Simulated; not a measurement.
# Nb3B4: a trial structure relaxed

Aim: relax a trial structure of Nb3B4 and see where it ends.

Method: DFT PBE, scalar-relativistic, plane waves, PAW.

1 further run of the same task is left out (it didn't finish).

## Step 1: The starting structure

Symmetry: P4/mmm, No. 123, tetragonal system. Conventional cell: a = 3.677 Å, b = 3.677 Å, c = 6.623 Å, α = 90.00°, β = 90.00°, γ = 90.00°. Nb (site symmetry 4mm) has 1 Nb at 1.96 Å and 4 B at 2.08 Å as nearest neighbours. Around Nb (site symmetry 4/mmm) lie 4 B at 1.84 Å. B (site symmetry mmm) has 4 Nb at 2.08 Å as nearest neighbours. B (site symmetry mmm) has 2 Nb at 1.84 Å as nearest neighbours.

Coordinates:

```cif
data_structure
_symmetry_space_group_name_H-M 'P 1'
_symmetry_Int_Tables_number 1
_cell_length_a 3.6772
_cell_length_b 3.6772
_cell_length_c 6.6232
_cell_angle_alpha 90.000
_cell_angle_beta 90.000
_cell_angle_gamma 90.000
_cell_volume 89.56
loop_
_atom_site_label
_atom_site_type_symbol
_atom_site_fract_x
_atom_site_fract_y
_atom_site_fract_z
_atom_site_occupancy
Nb1 Nb 0.00000 0.00000 0.14828 1
Nb2 Nb 0.00000 0.00000 0.85172 1
Nb3 Nb 0.00000 0.00000 0.50000 1
B1 B 0.00000 0.50000 0.00000 1
B2 B 0.50000 0.00000 0.00000 1
B3 B 0.00000 0.50000 0.50000 1
B4 B 0.50000 0.00000 0.50000 1
```

Recipe of the guess: random cell by space group and Wyckoff sites (P4/mmm, No. 123). Lengths come from tabulated atomic sizes and are only a guess.

## Step 2: Probe: one point on a coarse mesh

input.yaml

```yaml
crystal:
  lattice:
    - [3.67721935, 0.0, 0.0]
    - [0.0, 3.67721935, 0.0]
    - [0.0, 0.0, 6.62320113]
  atoms:
    - { symbol: Nb, position: [0.0, 0.0, 0.14827731] }
    - { symbol: Nb, position: [0.0, 0.0, 0.85172269] }
    - { symbol: Nb, position: [0.0, 0.0, 0.5] }
    - { symbol: B, position: [0.0, 0.5, 0.0] }
    - { symbol: B, position: [0.5, 0.0, 0.0] }
    - { symbol: B, position: [0.0, 0.5, 0.5] }
    - { symbol: B, position: [0.5, 0.0, 0.5] }
basis:
  ecutwfc: 420
kpoints:
  mp_grid: { grid: [6, 6, 4] }
hamiltonian:
  xc: pbe
scf:
  occupations: { method: gaussian, width: 0.1 }
  lower_state_search: "off"
output:
  forces: true
  stress: true
  eigenvalues: true
```

Command:

```console
> dft run input.yaml --threads 1 --pin off --max-ram 2560MiB --backend cpu --events-out ev --progress --plain --runs-dir out
```

Output, cut to the lines that bear on the results:

```text
Warning: RAYON_NUM_THREADS=1 ignored (pool sized by the plan → 1); use --threads N
[...]
Pseudopotentials: kind: paw
Pseudopotential: Nb, paw, valence charge 13, recommended cutoff 420 eV (normal), Nb.paw
Pseudopotential: B, paw, valence charge 3, recommended cutoff 420 eV (normal), B.paw
Functional definition: PBE
[...]
Crystal: 7 atoms, lattice volume = 89.559 Å³
Basis set: ecut = 420 eV, 1759 PW (Γ), exchange–correlation on 50×50×90 points (8 copies of the dense FFT grid, shifted against one another)
Bands: 33, of which v1, the nominal top of the filled ones, is band 26 counted from 1 (25 counted from 0)
Symmetry: 16 space group operations
Space group: P4/mmm (ITA 123), of the structure as read, at distance tolerance 4.5e-5 Å
k-points: 30 of 144
[...]
SCF iter   1: F=—  HF=-14261.960073 eV  |F-HF|=—  |Δ(HF+E_count)|=         —  Δρ=1.97e-2  dr2=5.75e-1  ethr=1.77e-3  ⟨swp⟩=6.3  Hψ=4228  notcnv=0
[...]
SCF iter   7: F=-14261.893805 eV  HF=-14261.893805 eV  |F-HF|=3.63e-8  |Δ(HF+E_count)|=   3.67e-8  Δρ=1.26e-5  dr2=9.36e-8  ethr=1.96e-10  ⟨swp⟩=10.4  Hψ=4777  notcnv=0
[...]
SCF converged after 7 iterations
Free energy (F): -14261.893805 eV
[...]
E sigma→0 (E₀):  -14261.881886 eV
Entropy (-TS):   -0.023837 eV (-3.405 meV/atom)
Fermi energy:    13.125383 eV
[...]
--- Forces (eV/Å), atoms counted from 1 ---
  atom   1  Nb     0.00000000     0.00000000    16.26292428
  atom   2  Nb     0.00000000     0.00000000   -16.26292428
  atom   3  Nb    -0.00000000     0.00000000     0.00000000
  atom   4  B      0.00000000    -0.00000000     0.00000000
  atom   5  B      0.00000000     0.00000000     0.00000000
  atom   6  B     -0.00000000     0.00000000     0.00000000
  atom   7  B     -0.00000000     0.00000000     0.00000000
[...]
--- Stress (GPa, compression-positive) ---
       58.127265       0.000000       0.000000
        0.000000      58.127265       0.000000
        0.000000       0.000000     109.497167
  P = ⅓ Tr σ = 75.2506 GPa (752.506 kbar)
--- Band table (eV; the first three rows and the last of 30) ---
[...]
```

Run time: 10 s. Hardware: 1 thread of Intel Xeon at 2.50GHz (Skylake/Cascade Lake), shared host; peak memory 0.39 GiB.

From the probe: pressure 75.3 GPa, largest force 16.26 eV/Å, gap on this mesh none (metal). A cheap, loose relaxation comes first.

## Step 3: A loose first relaxation

input.yaml: that of step 2 with these lines changed.

```diff
@@ -26 +26,6 @@
   eigenvalues: true
+relax:
+  adjacent_minimum: "off"
+  f_tol: 0.04
+  max_steps: 70
+  cell: { stress_tol: 0.4 }
```

Command:

```console
> dft run input.yaml --threads 1 --pin off --max-ram 2560MiB --backend cpu --events-out ev --progress --plain --runs-dir out
```

Output:

```text
Warning: RAYON_NUM_THREADS=1 ignored (pool sized by the plan → 1); use --threads N
Engine: dft, x86_64-unknown-linux-gnu
[... 4 set-up lines as earlier in the session ...]
  parameter kappa = 0.804
  parameter beta = 0.06672455060314922
  exchange = pbe_x(kappa = kappa, mu = beta*pi^2/3)
  correlation = pbe_c(beta = beta)
Crystal: 7 atoms, lattice volume = 89.559 Å³
Basis set: ecut = 420 eV, 1759 PW (Γ), exchange–correlation on 50×50×90 points (8 copies of the dense FFT grid, shifted against one another)
Bands: 33, of which v1, the nominal top of the filled ones, is band 26 counted from 1 (25 counted from 0)
[... 2 set-up lines as earlier in the session ...]
k-points: 30 of 144
Non-local potential: Nb, projectors of the file, l = 0: 3, l = 1: 2, l = 2: 2, l = 3: 1
Non-local potential: B, projectors of the file, l = 0: 2, l = 1: 2, l = 2: 1
PAW form: soft (Blöchl's): semilocal exchange-correlation on the pseudo side does not see the compensation charge
PAW one-centre angular grid: Nb, 590 points (default); XC on 64 Gauss nodes
PAW one-centre angular grid: B, 110 points (default); XC on 64 Gauss nodes
Initial density: superposition of atomic densities (neutral atoms: chi_scale 0, normalization atom), corrected by the library's trained network
Initial wavefunctions: pseudopotential atomic-orbital guess
Functional: x = pbe(κ = 0.804, μ = 0.2195149727645171), c = pbe(β = 0.06672455060314922)
SCF iter   1: F=—  HF=-14261.960073 eV  |F-HF|=—  |Δ(HF+E_count)|=         —  Δρ=1.97e-2  dr2=5.75e-1  ethr=1.77e-3  ⟨swp⟩=6.3  Hψ=4228  notcnv=0
preconditioner: auto → LDOS  [metal: Δε(μ)=0.067 eV  Ē_g=6.430 eV  σ=0.100 eV  W_gap=0.36  n_scr=20 (ndim 8)  ℏωp=20.4 eV  f_vac=0.014  D(μ)=4.34/eV (n_scr^D=38)  β→1.0]
SCF iter   2: F=—  HF=-14261.894251 eV  |F-HF|=—  |Δ(HF+E_count)|=   6.58e-2  Δρ=5.42e-3  dr2=2.24e-2  ethr=1.13e-3  ⟨swp⟩=2.2  Hψ=1581  notcnv=0  defer=68
SCF iter   3: F=—  HF=-14261.894242 eV  |F-HF|=—  |Δ(HF+E_count)|=   9.11e-6  Δρ=1.80e-3  dr2=6.10e-3  ethr=4.39e-5  ⟨swp⟩=2.0  Hψ=1328  notcnv=0  defer=68
SCF iter   4: F=—  HF=-14261.893881 eV  |F-HF|=—  |Δ(HF+E_count)|=   3.61e-4  Δρ=6.81e-4  dr2=8.10e-4  ethr=1.20e-5  ⟨swp⟩=1.2  Hψ=928  notcnv=0  defer=68
SCF iter   5: F=—  HF=-14261.893808 eV  |F-HF|=—  |Δ(HF+E_count)|=   7.23e-5  Δρ=1.73e-4  dr2=7.54e-5  ethr=1.59e-6  ⟨swp⟩=1.5  Hψ=964  notcnv=0  defer=68
SCF iter   6: F=—  HF=-14261.893805 eV  |F-HF|=—  |Δ(HF+E_count)|=   3.56e-6  Δρ=2.97e-5  dr2=1.15e-6  ethr=1.48e-7  ⟨swp⟩=2.2  Hψ=1292  notcnv=0  defer=68
SCF iter   7: F=-14261.893805 eV  HF=-14261.893805 eV  |F-HF|=3.63e-8  |Δ(HF+E_count)|=   3.67e-8  Δρ=1.26e-5  dr2=9.36e-8  ethr=1.96e-10  ⟨swp⟩=10.4  Hψ=4777  notcnv=0
SCF 1 converged in 7 iterations: F = -14261.893805 eV  dr2 = 9.36e-8
relax step   1: F+E_penalty+E_count = -14261.89380477 eV  Δ(F+E_penalty+E_count) = +0.000e0 eV  max|allowed force component| = 1.626e1 eV/Å  Δτ_max = 0.0000 Å  P = +75.251 GPa  Ω = 89.559 Å³  (7 SCF iters, dr2 threshold 1.00e-7 eV, accepted)
Crystal: 7 atoms, lattice volume = 97.995 Å³
Basis set: ecut = 420 eV, 1919 PW (Γ), exchange–correlation on 50×50×90 points (8 copies of the dense FFT grid, shifted against one another)
Initial density: handed on by an earlier stage of this run
Initial wavefunctions: those handed on with the density
iter 1 solved again at ethr=2.33e-3 eV; its pass at ethr=3.10e-3 eV (dr2=1.19e0 eV) is discarded
SCF iter   1: F=—  HF=-14266.923014 eV  |F-HF|=—  |Δ(HF+E_count)|=         —  Δρ=2.36e-2  dr2=1.19e0  ethr=2.33e-3  ⟨swp⟩=1.0  Hψ=5368  notcnv=0
preconditioner: auto → LDOS  [metal: Δε(μ)=0.019 eV  Ē_g=5.785 eV  σ=0.100 eV  W_gap=0.11  n_scr=20 (ndim 8)  ℏωp=19.5 eV  f_vac=0.024  D(μ)=4.90/eV (n_scr^D=46)  β→1.0]
SCF iter   2: F=—  HF=-14266.783489 eV  |F-HF|=—  |Δ(HF+E_count)|=   1.40e-1  Δρ=8.66e-3  dr2=7.03e-2  ethr=2.33e-3  ⟨swp⟩=2.2  Hψ=1600  notcnv=0
SCF iter   3: F=—  HF=-14266.781724 eV  |F-HF|=—  |Δ(HF+E_count)|=   1.77e-3  Δρ=4.22e-3  dr2=4.08e-2  ethr=1.38e-4  ⟨swp⟩=2.0  Hψ=2056  notcnv=0  defer=54
SCF iter   4: F=—  HF=-14266.773559 eV  |F-HF|=—  |Δ(HF+E_count)|=   8.17e-3  Δρ=8.60e-4  dr2=1.55e-3  ethr=8.00e-5  ⟨swp⟩=2.0  Hψ=1484  notcnv=0  defer=54
SCF iter   5: F=—  HF=-14266.773364 eV  |F-HF|=—  |Δ(HF+E_count)|=   1.95e-4  Δρ=1.48e-4  dr2=5.10e-5  ethr=3.03e-6  ⟨swp⟩=2.4  Hψ=1376  notcnv=0  defer=54
SCF iter   6: F=—  HF=-14266.773368 eV  |F-HF|=—  |Δ(HF+E_count)|=   3.82e-6  Δρ=2.78e-5  dr2=5.29e-7  ethr=1.37e-9  ⟨swp⟩=9.0  Hψ=5434  notcnv=0
SCF iter   7: F=-14266.773368 eV  HF=-14266.773368 eV  |F-HF|=5.27e-9  |Δ(HF+E_count)|=   3.03e-7  Δρ=7.02e-6  dr2=1.88e-8  ethr=1.04e-9  ⟨swp⟩=2.3  Hψ=3265  notcnv=0
SCF 2 converged in 7 iterations: F = -14266.773368 eV  dr2 = 1.88e-8
relax step   2: F+E_penalty+E_count = -14266.77336801 eV  Δ(F+E_penalty+E_count) = -4.880e0 eV  max|allowed force component| = 6.189e-1 eV/Å  Δτ_max = 0.1177 Å  P = +39.232 GPa  Ω = 97.995 Å³  energy of the carried Pulay correction = -6.358e-3 eV  (7 SCF iters, dr2 threshold 7.00e-7 eV, accepted)
Crystal: 7 atoms, lattice volume = 111.959 Å³
Basis set: ecut = 420 eV, 2177 PW (Γ), exchange–correlation on 50×50×90 points (8 copies of the dense FFT grid, shifted against one another)
iter 1 solved again at ethr=9.56e-4 eV; its pass at ethr=3.10e-3 eV (dr2=4.88e-1 eV) is discarded
SCF iter   1: F=—  HF=-14269.089231 eV  |F-HF|=—  |Δ(HF+E_count)|=         —  Δρ=1.52e-2  dr2=4.95e-1  ethr=9.56e-4  ⟨swp⟩=1.0  Hψ=4942  notcnv=0
preconditioner: auto → LDOS  [metal: Δε(μ)=0.033 eV  Ē_g=5.160 eV  σ=0.100 eV  W_gap=0.18  n_scr=28 (ndim 8)  ℏωp=18.2 eV  f_vac=0.040  D(μ)=3.87/eV (n_scr^D=36)  β→1.0]
SCF iter   2: F=—  HF=-14268.966060 eV  |F-HF|=—  |Δ(HF+E_count)|=   1.23e-1  Δρ=6.18e-3  dr2=4.78e-2  ethr=9.56e-4  ⟨swp⟩=2.3  Hψ=1630  notcnv=0
SCF iter   3: F=—  HF=-14268.965023 eV  |F-HF|=—  |Δ(HF+E_count)|=   1.04e-3  Δρ=2.78e-3  dr2=2.00e-2  ethr=9.38e-5  ⟨swp⟩=2.0  Hψ=1949  notcnv=0  defer=34
SCF iter   4: F=—  HF=-14268.961067 eV  |F-HF|=—  |Δ(HF+E_count)|=   3.96e-3  Δρ=9.28e-4  dr2=2.01e-3  ethr=3.92e-5  ⟨swp⟩=2.1  Hψ=1460  notcnv=0  defer=34
SCF iter   5: F=—  HF=-14268.960659 eV  |F-HF|=—  |Δ(HF+E_count)|=   4.08e-4  Δρ=1.91e-4  dr2=9.00e-5  ethr=3.94e-6  ⟨swp⟩=2.0  Hψ=1346  notcnv=0  defer=34
SCF iter   6: F=—  HF=-14268.960693 eV  |F-HF|=—  |Δ(HF+E_count)|=   3.39e-5  Δρ=2.94e-5  dr2=8.65e-7  ethr=1.76e-7  ⟨swp⟩=2.1  Hψ=1405  notcnv=0  defer=34
SCF iter   7: F=-14268.960694 eV  HF=-14268.960694 eV  |F-HF|=3.13e-8  |Δ(HF+E_count)|=   7.94e-7  Δρ=5.91e-6  dr2=2.65e-8  ethr=1.37e-9  ⟨swp⟩=8.2  Hψ=4330  notcnv=0
SCF 3 converged in 7 iterations: F = -14268.960694 eV  dr2 = 2.65e-8
relax step   3: F+E_penalty+E_count = -14268.96069409 eV  Δ(F+E_penalty+E_count) = -2.187e0 eV  max|allowed force component| = 5.670e-1 eV/Å  Δτ_max = 0.0104 Å  P = +14.127 GPa  Ω = 111.959 Å³  energy of the carried Pulay correction = -1.572e-2 eV  (7 SCF iters, dr2 threshold 7.00e-7 eV, accepted)
[... 12 lines left out ...]
relax step   4: F+E_penalty+E_count = -14269.58889220 eV  Δ(F+E_penalty+E_count) = -6.282e-1 eV  max|allowed force component| = 3.099e-1 eV/Å  Δτ_max = 0.0405 Å  P = +4.189 GPa  Ω = 121.687 Å³  energy of the carried Pulay correction = -2.152e-2 eV  (7 SCF iters, dr2 threshold 7.00e-7 eV, accepted)
[... 12 lines left out ...]
relax step   5: F+E_penalty+E_count = -14269.67871116 eV  Δ(F+E_penalty+E_count) = -8.982e-2 eV  max|allowed force component| = 5.023e-1 eV/Å  Δτ_max = 0.0498 Å  P = -0.267 GPa  Ω = 128.914 Å³  energy of the carried Pulay correction = -2.551e-2 eV  (7 SCF iters, dr2 threshold 7.00e-7 eV, accepted)
[... 11 lines left out ...]
relax step   6: F+E_penalty+E_count = -14269.69204418 eV  Δ(F+E_penalty+E_count) = -1.333e-2 eV  max|allowed force component| = 9.289e-2 eV/Å  Δτ_max = 0.0202 Å  P = -0.253 GPa  Ω = 127.889 Å³  energy of the carried Pulay correction = -2.496e-2 eV  (6 SCF iters, dr2 threshold 7.00e-7 eV, accepted)
[... 9 lines left out ...]
relax step   7: F+E_penalty+E_count = -14269.69283995 eV  Δ(F+E_penalty+E_count) = -7.958e-4 eV  max|allowed force component| = 4.531e-3 eV/Å  Δτ_max = 0.0028 Å  P = -0.020 GPa  Ω = 127.740 Å³  energy of the carried Pulay correction = -2.488e-2 eV  (5 SCF iters, dr2 threshold 5.39e-7 eV, accepted)
[... 12 lines left out ...]
relax step   8: F+E_penalty+E_count = -14269.78724395 eV  Δ(F+E_penalty+E_count) = -9.440e-2 eV  max|allowed force component| = 2.893e-2 eV/Å  Δτ_max = 0.0000 Å  P = +0.731 GPa  Ω = 127.740 Å³  stress off target by 1.26e0 GPa  SCF on the basis re-selected at this cell (its energy is not comparable with the rows above)  (7 SCF iters)
[... 10 lines left out ...]
relax step   9: F+E_penalty+E_count = -14269.79114857 eV  Δ(F+E_penalty+E_count) = -3.905e-3 eV  max|allowed force component| = 4.919e-3 eV/Å  Δτ_max = 0.0057 Å  P = +0.062 GPa  Ω = 128.906 Å³  energy of the carried Pulay correction = -5.541e-4 eV  (5 SCF iters, dr2 threshold 7.00e-7 eV, accepted)
iter 1 solved again at ethr=4.01e-8 eV; its pass at ethr=3.10e-3 eV (dr2=2.04e-5 eV) is discarded
SCF iter   1: F=—  HF=-14269.791702 eV  |F-HF|=—  |Δ(HF+E_count)|=         —  Δρ=2.68e-5  dr2=3.48e-7  ethr=4.01e-8  ⟨swp⟩=4.1  Hψ=7080  notcnv=0
preconditioner: auto → LDOS  [metal: Δε(μ)=0.061 eV  Ē_g=4.715 eV  σ=0.100 eV  W_gap=0.33  n_scr=36 (ndim 8)  ℏωp=17.0 eV  f_vac=0.033  D(μ)=1.53/eV (n_scr^D=2)  β→1.0]
SCF iter   2: F=—  HF=-14269.791718 eV  |F-HF|=—  |Δ(HF+E_count)|=   1.64e-5  Δρ=9.47e-6  dr2=2.22e-7  ethr=6.82e-10  ⟨swp⟩=2.1  Hψ=1574  notcnv=0
SCF iter   3: F=—  HF=-14269.791718 eV  |F-HF|=—  |Δ(HF+E_count)|=   1.03e-9  Δρ=8.36e-6  dr2=2.03e-7  ethr=4.35e-10  ⟨swp⟩=2.0  Hψ=1549  notcnv=0
SCF iter   4: F=—  HF=-14269.791718 eV  |F-HF|=—  |Δ(HF+E_count)|=   3.58e-8  Δρ=1.56e-6  dr2=5.87e-9  ethr=3.98e-10  ⟨swp⟩=2.0  Hψ=1331  notcnv=0
SCF iter   5: F=-14269.791718 eV  HF=-14269.791718 eV  |F-HF|=5.31e-10  |Δ(HF+E_count)|=  7.93e-10  Δρ=4.12e-7  dr2=3.27e-10  ethr=8.78e-12  ⟨swp⟩=5.1  Hψ=3309  notcnv=0
SCF 10 converged in 5 iterations: F = -14269.791718 eV  dr2 = 3.27e-10
relax step  10: F+E_penalty+E_count = -14269.79171815 eV  Δ(F+E_penalty+E_count) = -5.696e-4 eV  max|allowed force component| = 5.028e-3 eV/Å  Δτ_max = 0.0000 Å  P = +0.061 GPa  Ω = 128.906 Å³  stress off target by 1.61e-1 GPa  SCF on the basis re-selected at this cell (its energy is not comparable with the rows above)  (5 SCF iters)
basis re-selected at this cell: Δ(F+E_penalty+E_count) = -5.696e-4 eV, ΔP = -0.001 GPa vs the last step (what re-selecting the basis moved, of the pressure what is left beyond the Pulay correction that the steps carried, after the strain that the cell walked since its last selection, with what the two solves' SCF thresholds leave and, on support functions, any second-order correction that the steps lacked; it is no measure of the basis error at this ecutwfc). This SCF's stress stands 1.61e-1 GPa from its target on what of the cell is left free (relax.cell.stress_tol is 4.00e-1 GPa) and its largest allowed force component is 5.03e-3 eV/Å (relax.f_tol is 4.00e-2 eV/Å): within both
SCF converged after 5 iterations
Free energy (F): -14269.791718 eV
Harris-Foulkes:  -14269.791718 eV  (|F-HF|=5.31e-10)
Internal energy: -14269.784043 eV  (E = F + TS)
E sigma→0 (E₀):  -14269.787881 eV
Entropy (-TS):   -0.007675 eV (-1.096 meV/atom)
Fermi energy:    7.902884 eV
--- Per-component energies (eV) ---
  E_band       = -551.452237
  E_kinetic    = 1354.681471
  E_local      = -4017.353201  (includes V_loc(G=0)·N_el)
  E_nonlocal   = 419.035335
  E_hartree    = 1402.506223
  E_xc         = -644.382434
  E_vxc        = -776.987383  (∫ρ·V_xc dr)
  E_paw        = -9535.940971  (= ΣΔE_a)
  E_vpaw       = -335.841361  (= ΣTr[D̂ρ^β])
  E_aug_tail   = 0.000012  (compensation charges beyond the density's cutoff)
  E_ewald      = -3248.330477
  E_smearing   = -0.007675  (= −TS)
  E_closure    = 0.000000  (closes the sum)
  Σ components = -14269.791718   (vs F -14269.791718, Δ=0.00e0)
--- Forces (eV/Å), atoms counted from 1 ---
  atom   1  Nb    -0.00000000     0.00000000    -0.00502837
  atom   2  Nb     0.00000000     0.00000000     0.00502837
  atom   3  Nb     0.00000000    -0.00000000     0.00000000
  atom   4  B      0.00000000     0.00000000     0.00000000
  atom   5  B     -0.00000000     0.00000000     0.00000000
  atom   6  B     -0.00000000     0.00000000     0.00000000
  atom   7  B      0.00000000     0.00000000     0.00000000
  max |Σ_I F_I| component: 1.58e-30 eV/Å
--- Stress (GPa, compression-positive) ---
        0.011114       0.000000       0.000000
        0.000000       0.011114       0.000000
        0.000000       0.000000       0.161128
  P = ⅓ Tr σ = 0.0611 GPa (0.611 kbar)
--- Band table (eV; the first three rows and the last of 30) ---
  k-point 0: bands = ["-47.0317", "-46.7171", "-45.5146", "-24.0285", "-23.0325", "-23.0325", "-22.7596", "-22.7596", "-22.5897", "-21.9221", "-21.9221", "-21.5197", "0.0913", "0.9048", "2.4055", "3.3567", "4.6018", "4.6018", "4.7780", "5.4147", "6.1194", "7.4991", "8.0247", "8.0247", "8.6346", "8.7646", "8.7646", "9.2281", "9.3569", "9.8735", "10.5613", "10.7872", "10.7872"]
  k-point 1: bands = ["-47.0306", "-46.7186", "-45.5141", "-24.0713", "-23.0312", "-23.0312", "-22.7615", "-22.7615", "-22.4491", "-21.9215", "-21.9215", "-21.6209", "0.1919", "0.7605", "2.4305", "3.3013", "4.5675", "4.5675", "5.0409", "5.7431", "6.2034", "7.1633", "8.2262", "8.2262", "8.4200", "8.6799", "8.7379", "8.7379", "9.2360", "9.9539", "10.3620", "10.7826", "10.7826"]
  k-point 2: bands = ["-47.0296", "-46.7201", "-45.5136", "-24.1102", "-23.0300", "-23.0300", "-22.7633", "-22.7633", "-22.2667", "-21.9210", "-21.9210", "-21.7677", "0.4255", "0.4860", "2.4583", "3.2445", "4.5347", "4.5347", "5.4123", "6.1929", "6.2893", "7.1317", "7.1804", "8.5514", "8.5514", "8.6096", "8.6096", "8.7429", "9.1153", "10.0163", "10.1794", "10.7836", "10.7836"]
  k-point 29: bands = ["-47.0276", "-46.7178", "-45.5152", "-24.1064", "-23.0585", "-23.0585", "-22.7918", "-22.7918", "-22.2626", "-21.9205", "-21.9205", "-21.7583", "2.3193", "2.3193", "4.1466", "4.1466", "4.3641", "4.6347", "5.0691", "5.2118", "5.4056", "5.4667", "5.4667", "7.1874", "7.3856", "7.4593", "8.6214", "8.8762", "8.8762", "9.8532", "10.0105", "10.0105", "10.2420"]
--- Relaxed structure (8 steps of the walk, 8 accepted, 2 SCFs on fresh bases) ---
  F+E_penalty+E_count = -14269.79171815 eV   max|allowed force component| = 5.028e-3 eV/Å   (the final SCF, on the basis selected at the relaxed cell)
  cell:  # Å, volume = 128.9056 Å³
    - [4.048562665796441, 1.7807797389430716e-33, 0.0]
    - [1.7807797389430716e-33, 4.048562665796441, 0.0]
    - [0.0, 0.0, 7.864482150954165]
  atoms:
    - { symbol: Nb, position: [-5.027028998284393e-35, 6.488374637320554e-36, 0.15261629634816834] }
    - { symbol: Nb, position: [-5.763547200358616e-35, 6.488374637320554e-36, 0.8473837036518317] }
    - { symbol: Nb, position: [2.104337720212072e-36, 1.5782532901590532e-36, 0.5] }
    - { symbol: B, position: [-6.827406825576941e-35, 0.5, 2.993327662090892e-19] }
    - { symbol: B, position: [0.5, 1.1690765112289345e-36, 2.993327662090892e-19] }
    - { symbol: B, position: [1.003067646634421e-34, 0.5, 0.5] }
    - { symbol: B, position: [0.5, 2.396606848019318e-36, 0.5] }
```

Run time: 2.3 min. Hardware: 1 thread of Intel Xeon at 2.50GHz (Skylake/Cascade Lake), shared host; peak memory 0.45 GiB.

The steps of the relaxation:

| step | energy from step 1 (eV/cell) | largest force component (eV/Å) | pressure (GPa) | volume (Å³) |
| --- | --- | --- | --- | --- |
| 1 | 0.0000 | 16.2629 | 75.25 | 89.56 |
| 2 | -4.8796 | 0.6189 | 39.23 | 97.99 |
| 3 | -7.0669 | 0.5670 | 14.13 | 111.96 |
| 4 | -7.6951 | 0.3099 | 4.19 | 121.69 |
| 5 | -7.7849 | 0.5023 | -0.27 | 128.91 |
| 6 | -7.7982 | 0.0929 | -0.25 | 127.89 |
| 7 | -7.7990 | 0.0045 | -0.02 | 127.74 |
| 8 | -7.8934 | 0.0289 | 0.73 | 127.74 |
| 9 | -7.8973 | 0.0049 | 0.06 | 128.91 |
| 10 | -7.8979 | 0.0050 | 0.06 | 128.91 |

Step 1 is the start. Steps 8, 10 each repeat the geometry before them on a plane-wave basis chosen anew, so the energy can jump there without any move.

|  | before | after | change |
| --- | --- | --- | --- |
| a (Å) | 3.677 | 4.049 | +10.1 % |
| b (Å) | 3.677 | 4.049 | +10.1 % |
| c (Å) | 6.623 | 7.864 | +18.7 % |
| volume (Å³/atom) | 12.79 | 18.42 | +43.9 % |
| shortest distance (Å) | 1.839 | 2.024 | +10.1 % |
| space group (0.01 Å) | P4/mmm | P4/mmm | same |

The run keeps the 16 symmetry operations of the start, so it could not have lowered the symmetry.

(Part 1 of 2 ends here.)
